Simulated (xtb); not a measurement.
# C3H8AsB (SMILES [BH3-][AsH2+]CC#C) at GFN2-xTB

Aim: the electronic atomisation energy of C3H8AsB at GFN2-xTB, from 5 runs. 

The calculation is run with xtb 6.7.1.

## (1) The system as given

The species is C3H8AsB (13 atoms), meant as a singlet with charge 0. SMILES: `[BH3-][AsH2+]CC#C`. Geometry: a GFN2-xTB relaxation, a rough one for these elements and not checked as a minimum. This is one conformer, not always the lowest.

Bond lengths: B1–As2 2.054 Å, As2–C3 1.979 Å, C3–C4 1.445 Å, C4–C5 1.198 Å, B1–H6 1.194 Å, B1–H7 1.187 Å, B1–H8 1.192 Å, As2–H9 1.496 Å, As2–H10 1.491 Å, C3–H11 1.098 Å, C3–H12 1.094 Å, C5–H13 1.049 Å. Some angles: B1–As2–C3 116.6°, As2–C3–C4 109.1°, C3–C4–C5 178.3°, B1–As2–H9 122.1°, B1–As2–H10 122.9°, C3–As2–H9 97.7°, C3–As2–H10 98.6°, As2–B1–H6 102.5°, As2–B1–H7 106.9°, As2–B1–H8 102.8°.

## (2) Energy and gradient at GFN2-xTB

The input, coord:

```
$coord angs
    -1.8541600     0.5005000     0.9201600  B
     0.0948400    -0.1094200     1.1443200  As
     0.9410200    -0.9704500    -0.4238500  C
     1.0188700    -0.0131300    -1.5030800  C
     1.0864800     0.8073200    -2.3732400  C
    -2.4116600    -0.5165200     0.6358500  H
    -2.1902100     0.9712300     1.9572400  H
    -1.7847300     1.2775500     0.0187800  H
     0.4992600    -1.1195600     2.1708900  H
     1.1981500     0.8253900     1.5066100  H
     0.3136200    -1.8186400    -0.7265000  H
     1.9402500    -1.3365200    -0.1699900  H
     1.1482600     1.5022500    -3.1572100  H
$end
```

On the command line:

```console
$ xtb coord --gfn 2 --grad --parallel 1 > xtb.out 2> xtb.err
```

Log:

```text
* xtb version 6.7.1
[...]
          :  # basis functions                  34          :
[...]
          :  # electrons                        28          :
[...]
          :  Hamiltonian                  GFN2-xTB          :
[...]
          :  net charge                          0          :
          :  unpaired electrons                  0          :
[...]
   *** convergence criteria satisfied after 14 iterations ***
[...]
         ::                     SUMMARY                     ::
         :::::::::::::::::::::::::::::::::::::::::::::::::::::
         :: total energy             -14.010679396498 Eh    ::
         :: gradient norm              0.000422295346 Eh/a0 ::
         :: HOMO-LUMO gap              5.909558422844 eV    ::
         ::.................................................::
         :: SCC energy               -14.251711913199 Eh    ::
         :: -> isotropic ES            0.033321558065 Eh    ::
         :: -> anisotropic ES          0.006703743952 Eh    ::
         :: -> anisotropic XC          0.011982573240 Eh    ::
         :: -> dispersion             -0.008264886556 Eh    ::
         :: repulsion energy           0.241032516701 Eh    ::
         :: add. restraining           0.000000000000 Eh    ::
         :: total charge              -0.000000000000 e     ::
         :::::::::::::::::::::::::::::::::::::::::::::::::::::
[...]
        14        2.0000           -0.3930330             -10.6950 (HOMO)
        15                         -0.1758607              -4.7854 (LUMO)
[...]
     #   Z          covCN         q      C6AA      α(0)
     1   5 B        3.735     0.159    19.927     7.210
     2  33 As       3.925     0.057   212.543    26.715
     3   6 C        3.745    -0.050    21.543     6.621
     4   6 C        2.078    -0.016    31.364     9.047
     5   6 C        1.909    -0.106    34.034     9.422
     6   1 H        0.930    -0.091     5.242     3.580
     7   1 H        0.933    -0.091     5.258     3.585
     8   1 H        0.931    -0.087     5.113     3.536
     9   1 H        0.972    -0.002     3.087     2.746
    10   1 H        0.972     0.002     3.010     2.711
    11   1 H        0.924     0.069     2.097     2.265
    12   1 H        0.924     0.071     2.073     2.251
    13   1 H        0.928     0.085     1.930     2.172
[...]
          | TOTAL ENERGY              -14.010679396498 Eh   |
          | GRADIENT NORM               0.000422295346 Eh/α |
          | HOMO-LUMO GAP               5.909558422844 eV   |
           -------------------------------------------------
[...]
```

Standard error:

```text
normal termination of xtb
```

Wall time 0.021 s (1 thread of AMD EPYC 9R45 (Zen 5), shared host).

## (3) The As atom: the energy at GFN2-xTB

The input, mol.xyz:

```xyz
1
start
As     0.000000     0.000000     0.000000
```

On the command line:

```console
$ xtb mol.xyz --scc --uhf 3 --json > out.txt
```

Log:

```text
* xtb version 6.7.1
[...]
          :  # basis functions                  10          :
[...]
          :  # electrons                         5          :
[...]
          :  Hamiltonian                  GFN2-xTB          :
[...]
          :  net charge                          0          :
          :  unpaired electrons                  3          :
[...]
   *** convergence criteria satisfied after 42 iterations ***
[...]
         ::                     SUMMARY                     ::
         :::::::::::::::::::::::::::::::::::::::::::::::::::::
         :: total energy              -2.235797655243 Eh    ::
         :: gradient norm              0.000000000000 Eh/a0 ::
         :: HOMO-LUMO gap              9.410451337212 eV    ::
         ::.................................................::
         :: SCC energy                -2.235797655243 Eh    ::
         :: -> isotropic ES           -0.002304252083 Eh    ::
         :: -> anisotropic ES          0.000000000000 Eh    ::
         :: -> anisotropic XC          0.000000000000 Eh    ::
         :: -> dispersion              0.000000000000 Eh    ::
         :: repulsion energy           0.000000000000 Eh    ::
         :: add. restraining           0.000000000000 Eh    ::
         :: total charge               0.000000000000 e     ::
         :::::::::::::::::::::::::::::::::::::::::::::::::::::
[...]
         4        1.0000           -0.2973351              -8.0909 (HOMO)
         5                          0.0484926               1.3196 (LUMO)
[...]
     #   Z          covCN         q      C6AA      α(0)
     1  33 As       0.000     0.000   264.704    30.961
 Mol. C6AA /au·bohr⁶  :        264.703639
 Mol. C8AA /au·bohr⁸  :      20388.141748
 Mol. α(0) /au        :         30.961011
[...]
molecular dipole:
                 x           y           z       tot (Debye)
 q only:        0.000       0.000       0.000
   full:        0.000       0.000       0.000       0.000
molecular quadrupole (traceless):
[...]
          | TOTAL ENERGY               -2.235797655243 Eh   |
          | GRADIENT NORM               0.000000000000 Eh/α |
          | HOMO-LUMO GAP               9.410451337212 eV   |
           -------------------------------------------------
[...]
```

Standard error:

```text
normal termination of xtb
```

It took 0.021 s on 1 thread of AMD EPYC 9R45 (Zen 5), shared host.

## (4) The B atom: a single-point energy at GFN2-xTB

The input, in.coord:

```
$coord angs
     0.0000000     0.0000000     0.0000000  B
$end
```

Run the same way, it converges to -0.95244 Eh (log not shown).

## (5) The C atom: a single-point energy at GFN2-xTB

The input, detailed.inp:

```
$chrg 0
$spin 2
$end
```

The input, mol.xyz:

```xyz
1

C      0.00000000     0.00000000     0.00000000
```

On the command line:

```console
$ xtb mol.xyz --input detailed.inp --gfn 2 --sp > mol.out
```

Log:

```text
* xtb version 6.7.1
[...]
          :  # basis functions                   4          :
[...]
          :  # electrons                         4          :
[...]
          :  Hamiltonian                  GFN2-xTB          :
[...]
          :  net charge                          0          :
          :  unpaired electrons                  2          :
[...]
   *** convergence criteria satisfied after 45 iterations ***
[...]
         ::                     SUMMARY                     ::
         :::::::::::::::::::::::::::::::::::::::::::::::::::::
         :: total energy              -1.793296371365 Eh    ::
         :: gradient norm              0.000000000000 Eh/a0 ::
         :: HOMO-LUMO gap              0.000000000000 eV    ::
         ::.................................................::
         :: SCC energy                -1.793296371365 Eh    ::
         :: -> isotropic ES           -0.025000000000 Eh    ::
         :: -> anisotropic ES          0.000000000000 Eh    ::
         :: -> anisotropic XC          0.000000000000 Eh    ::
         :: -> dispersion              0.000000000000 Eh    ::
         :: repulsion energy           0.000000000000 Eh    ::
         :: add. restraining           0.000000000000 Eh    ::
         :: total charge               0.000000000000 e     ::
         :::::::::::::::::::::::::::::::::::::::::::::::::::::
[...]
         3        0.6667           -0.4732266             -12.8772 (HOMO)
         4        0.6667           -0.4732266             -12.8772 (LUMO)
[...]
     #   Z          covCN         q      C6AA      α(0)
     1   6 C        0.000     0.000    49.264    12.336
 Mol. C6AA /au·bohr⁶  :         49.263764
 Mol. C8AA /au·bohr⁸  :       1424.793668
 Mol. α(0) /au        :         12.336204
[...]
molecular dipole:
                 x           y           z       tot (Debye)
 q only:        0.000       0.000       0.000
   full:        0.000       0.000       0.000       0.000
molecular quadrupole (traceless):
[...]
          | TOTAL ENERGY               -1.793296371365 Eh   |
          | GRADIENT NORM               0.000000000000 Eh/α |
          | HOMO-LUMO GAP               0.000000000000 eV   |
           -------------------------------------------------
[...]
```

Standard error:

```text
normal termination of xtb
```

Run time: 0.021 s. Hardware: 1 thread of AMD EPYC 9R45 (Zen 5), shared host.

## (6) The H atom: the energy at GFN2-xTB

The input, mol.xyz:

```xyz
1

H      0.000000     0.000000     0.000000
```

Run the same way, it converges to -0.39348 Eh (log not shown).

## (7) Summary of results

Level: GFN2-xTB.

| quantity | value |
| --- | --- |
| molecule: total energy | -14.01068 Eh |
| molecule: dipole moment | 3.95 D |
| molecule: HOMO energy | -10.70 eV |
| molecule: LUMO energy | -4.79 eV |
| molecule: HOMO–LUMO gap | 5.91 eV |
| molecule: dispersion energy | -21.70 kJ/mol |
| molecule: largest force on an atom | 0.009 eV/Å |
| molecule: mean polarisability (D4 model) | 81.9 bohr³ |
| As atom: total energy | -2.23580 Eh |
| As atom: dipole moment | 0.00 D |
| As atom: HOMO energy (partly filled) | -8.09 eV |
| As atom: LUMO energy | 1.32 eV |
| As atom: mean polarisability (D4 model) | 31.0 bohr³ |
| B atom: total energy | -0.95244 Eh |
| B atom: dipole moment | 0.00 D |
| B atom: HOMO energy (partly filled) | -7.42 eV |
| B atom: LUMO energy | -7.42 eV |
| B atom: mean polarisability (D4 model) | 22.1 bohr³ |
| C atom: total energy | -1.79330 Eh |
| C atom: dipole moment | 0.00 D |
| C atom: HOMO energy (partly filled) | -12.88 eV |
| C atom: LUMO energy | -12.88 eV |
| C atom: mean polarisability (D4 model) | 12.3 bohr³ |
| H atom: total energy | -0.39348 Eh |
| H atom: dipole moment | 0.00 D |
| H atom: HOMO energy (partly filled) | -10.71 eV |
| electronic atomisation energy | 62.442 eV |

**Reading.** The method runs without spin polarisation, so open shells lack the exchange term that lowers high spin: such energies come out too high. Taking the molecule apart into free atoms costs 62.44 eV (6025 kJ/mol), before zero-point energy and without spin-orbit coupling. Tight-binding and semi-empirical models aren't fitted to free atoms, so this value can be far from the true one. Mulliken charges (molecule) run from -0.11 on C5 to +0.16 on B1.
